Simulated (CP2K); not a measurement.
# SnNH4Cl (SMILES [NH2][SnH2][Cl]) at PM3

What is the vertical ionisation energy of SnNH4Cl at PM3? 

Program for the calculation: CP2K 2026.2.

3 further runs of the same task are left out: 2 that didn't finish, 1 set aside as unsound or not needed.

### Step 1. The system as given

The species is SnNH4Cl (7 atoms), meant as a singlet with charge 0. As SMILES, `[NH2][SnH2][Cl]`. The shape is that of a PBE0-D4/def2-TZVP optimisation. This is one conformer, not always the lowest.

Bond lengths: N1–Sn2 2.002 Å, Sn2–Cl3 2.335 Å, N1–H4 1.009 Å, N1–H5 1.009 Å, Sn2–H6 1.700 Å, Sn2–H7 1.700 Å. Angles: N1–Sn2–Cl3 106.6°, N1–Sn2–H6 110.9°, N1–Sn2–H7 110.9°, Cl3–Sn2–H6 105.3°, Cl3–Sn2–H7 105.3°, Sn2–N1–H4 116.4°, Sn2–N1–H5 116.4°, H6–Sn2–H7 117.0°, H4–N1–H5 109.9°.

### Step 2. A single-point energy at PM3

File qs.inp:

```
&GLOBAL
  PROJECT qs
  RUN_TYPE ENERGY
  PRINT_LEVEL MEDIUM
&END GLOBAL

&FORCE_EVAL
  METHOD QS
  &DFT
    &QS
      METHOD PM3
      EPS_DEFAULT 1.0E-10
      &SE
        &COULOMB
          CUTOFF [angstrom] 50
          RC_RANGE [angstrom] 0
        &END COULOMB
        &EXCHANGE
          CUTOFF [angstrom] 50
          RC_RANGE [angstrom] 0
        &END EXCHANGE
      &END SE
    &END QS
    &POISSON
      PERIODIC NONE
      POISSON_SOLVER ANALYTIC
    &END POISSON
    &SCF
      SCF_GUESS ATOMIC
      EPS_SCF 1.0E-06
      MAX_SCF 150
      ADDED_MOS 4
      &DIAGONALIZATION
        ALGORITHM STANDARD
      &END DIAGONALIZATION
      &MIXING
        METHOD DIRECT_P_MIXING
        ALPHA 0.4
      &END MIXING
    &END SCF
    &PRINT
      &MOMENTS
        PERIODIC F
        REFERENCE COM
        MAX_MOMENT 1
      &END MOMENTS
      &MO ON
        ENERGIES T
        OCCUPATION_NUMBERS T
        NDIGITS 6
        &EACH
          QS_SCF 0
        &END EACH
        ADD_LAST NUMERIC
      &END MO
      &HIRSHFELD OFF
      &END HIRSHFELD
    &END PRINT
  &END DFT
  &SUBSYS
    &CELL
      ABC 13.8 13.1 13.6
      PERIODIC NONE
    &END CELL
    &COORD
      UNIT bohr
      N     -1.8383256    -0.0379835    -1.5782993
      Sn     1.0625930     0.0782347     0.8486760
      Cl     1.5994642    -4.0317307     2.3640474
      H     -3.4081211     0.9174620    -1.0705298
      H     -1.4293888     0.3121828    -3.4071762
      H      0.3265447     1.8458845     3.4290970
      H      3.8028849     0.7876378    -0.6721756
    &END COORD
    &TOPOLOGY
      &CENTER_COORDINATES
      &END CENTER_COORDINATES
    &END TOPOLOGY
  &END SUBSYS
&END FORCE_EVAL
```

Run with:

```sh
$ OMP_NUM_THREADS=1 cp2k.psmp -i qs.inp > qs.out 2>&1
```

What it wrote:

```text
CP2K| version string:                                       CP2K version 2026.2
[...]
 GLOBAL| Method name                                                        CP2K
[...]
 GLOBAL| Run type                                                         ENERGY
[...]
                             - Atoms:                                          7
[...]
                             - Spherical basis functions:                     16
[...]
 Number of electrons:                                                         20
[...]
     1 P_Mix/Diag. 0.40E+00    0.0     0.79996480       -19.4961036061 -1.95E+01
[...]
    22 DIIS/Diag.  0.98E-07    0.0     0.00000027       -22.8715656669 -4.65E-13
  *** SCF run converged in    22 steps ***
  Core-core repulsion energy [eV]:                            804.93216510982370
  Core Hamiltonian energy [eV]:                              -935.49980571841911
  Two-electron integral energy [eV]:                         -983.59862430672354
  Electronic energy [eV]:                                   -1427.29911787178094
  Total energy [eV]:                                         -622.36695276195724
  Atomic reference energy [eV]:                               622.31536877142685
  Heat of formation [kcal/mol]:                                -1.18955517523543
[...]
 SE_DIPOLE| Moment [Debye]          0.51636257      -3.79436412       1.41786587
 SE_DIPOLE| Derivative [a.u.]       0.00000000       0.00000000       0.00000000
 ENERGY| Total FORCE_EVAL ( QS ) energy [hartree]            -22.871565666881896
[...]
```

Wall time 0.24 s (1 thread of Arm Neoverse V2, shared host).

### Step 3. The doublet cation

File gas.inp:

```
&GLOBAL
 PROJECT_NAME gas
 RUN_TYPE ENERGY
 PRINT_LEVEL MEDIUM
&END GLOBAL
&FORCE_EVAL
 METHOD QS
 &DFT
  CHARGE 1
  MULTIPLICITY 2
  LSD T
  &QS
   METHOD PM3
   EPS_DEFAULT 1.0E-10
   &SE
    &COULOMB
     CUTOFF [angstrom] 50
     RC_RANGE [angstrom] 0
    &END COULOMB
    &EXCHANGE
     CUTOFF [angstrom] 50
     RC_RANGE [angstrom] 0
    &END EXCHANGE
   &END SE
  &END QS
  &POISSON
   PERIODIC NONE
   POISSON_SOLVER ANALYTIC
  &END POISSON
  &SCF
   SCF_GUESS ATOMIC
   EPS_SCF 1.0E-06
   MAX_SCF 150
   ADDED_MOS 4
   &DIAGONALIZATION
    ALGORITHM STANDARD
   &END DIAGONALIZATION
   &MIXING
    METHOD DIRECT_P_MIXING
    ALPHA 0.4
   &END MIXING
  &END SCF
  &PRINT
   &MOMENTS
    PERIODIC F
    REFERENCE COM
    MAX_MOMENT 1
   &END MOMENTS
   &MO ON
    ENERGIES T
    OCCUPATION_NUMBERS T
    NDIGITS 6
    &EACH
     QS_SCF 0
    &END EACH
    ADD_LAST NUMERIC
   &END MO
   &HIRSHFELD OFF
   &END HIRSHFELD
  &END PRINT
 &END DFT
 &SUBSYS
  &CELL
   ABC 13.8 13.1 13.6
   PERIODIC NONE
  &END CELL
  &COORD
   UNIT bohr
   N     -1.8383256    -0.0379835    -1.5782993
   Sn     1.0625930     0.0782347     0.8486760
   Cl     1.5994642    -4.0317307     2.3640474
   H     -3.4081211     0.9174620    -1.0705298
   H     -1.4293888     0.3121828    -3.4071762
   H      0.3265447     1.8458845     3.4290970
   H      3.8028849     0.7876378    -0.6721756
  &END COORD
  &TOPOLOGY
   &CENTER_COORDINATES
   &END CENTER_COORDINATES
  &END TOPOLOGY
 &END SUBSYS
&END FORCE_EVAL
```

Run with:

```sh
$ OMP_NUM_THREADS=1 cp2k.psmp -i gas.inp > gas.out 2>&1
```

What it wrote:

```text
CP2K| version string:                                       CP2K version 2026.2
[...]
 GLOBAL| Method name                                                        CP2K
[...]
 GLOBAL| Run type                                                         ENERGY
[...]
                             - Atoms:                                          7
[...]
                             - Spherical basis functions:                     16
[...]
 Number of electrons:                                                         10
[...]
     1 P_Mix/Diag. 0.40E+00    0.0     0.41862351       -18.9928517885 -1.90E+01
[...]
    27 DIIS/Diag.  0.13E-06    0.0     0.00000068       -22.5315599249  1.59E-12
  *** SCF run converged in    27 steps ***
  Core-core repulsion energy [eV]:                            804.93216510982370
  Core Hamiltonian energy [eV]:                              -892.75377291970392
  Two-electron integral energy [eV]:                        -1050.58663638792359
  Electronic energy [eV]:                                   -1418.04709111366560
  Total energy [eV]:                                         -613.11492600384202
  Atomic reference energy [eV]:                               622.31536877142685
  Heat of formation [kcal/mol]:                               212.16726732651063
[...]
 SE_DIPOLE| Moment [Debye]          4.43780330      -2.72829170       4.46409442
 SE_DIPOLE| Derivative [a.u.]       0.00000000       0.00000000       0.00000000
 ENERGY| Total FORCE_EVAL ( QS ) energy [hartree]            -22.531559924914237
[...]
```

It took 0.26 s on 1 thread of Arm Neoverse V2, shared host.

### Step 4. Summary of results

At PM3:

| quantity | value |
| --- | --- |
| singlet SnNH4Cl: total energy | -22.87157 Eh |
| singlet SnNH4Cl: dipole moment | 4.08 D |
| singlet SnNH4Cl: HOMO energy | -10.04 eV |
| singlet SnNH4Cl: LUMO energy | -1.33 eV |
| singlet SnNH4Cl: HOMO–LUMO gap | 8.71 eV |
| singlet SnNH4Cl: heat of formation | -1.2 kcal/mol |
| doublet cation: total energy | -22.53156 Eh |
| doublet cation: HOMO energy (highest over α and β) | -15.23 eV |
| doublet cation: LUMO energy (lowest over α and β) | -8.56 eV |
| doublet cation: heat of formation | 212.2 kcal/mol |
| vertical ionisation energy (to the doublet cation) | 9.252 eV |

In words: The vertical ionisation energy comes to 9.25 eV (893 kJ/mol).
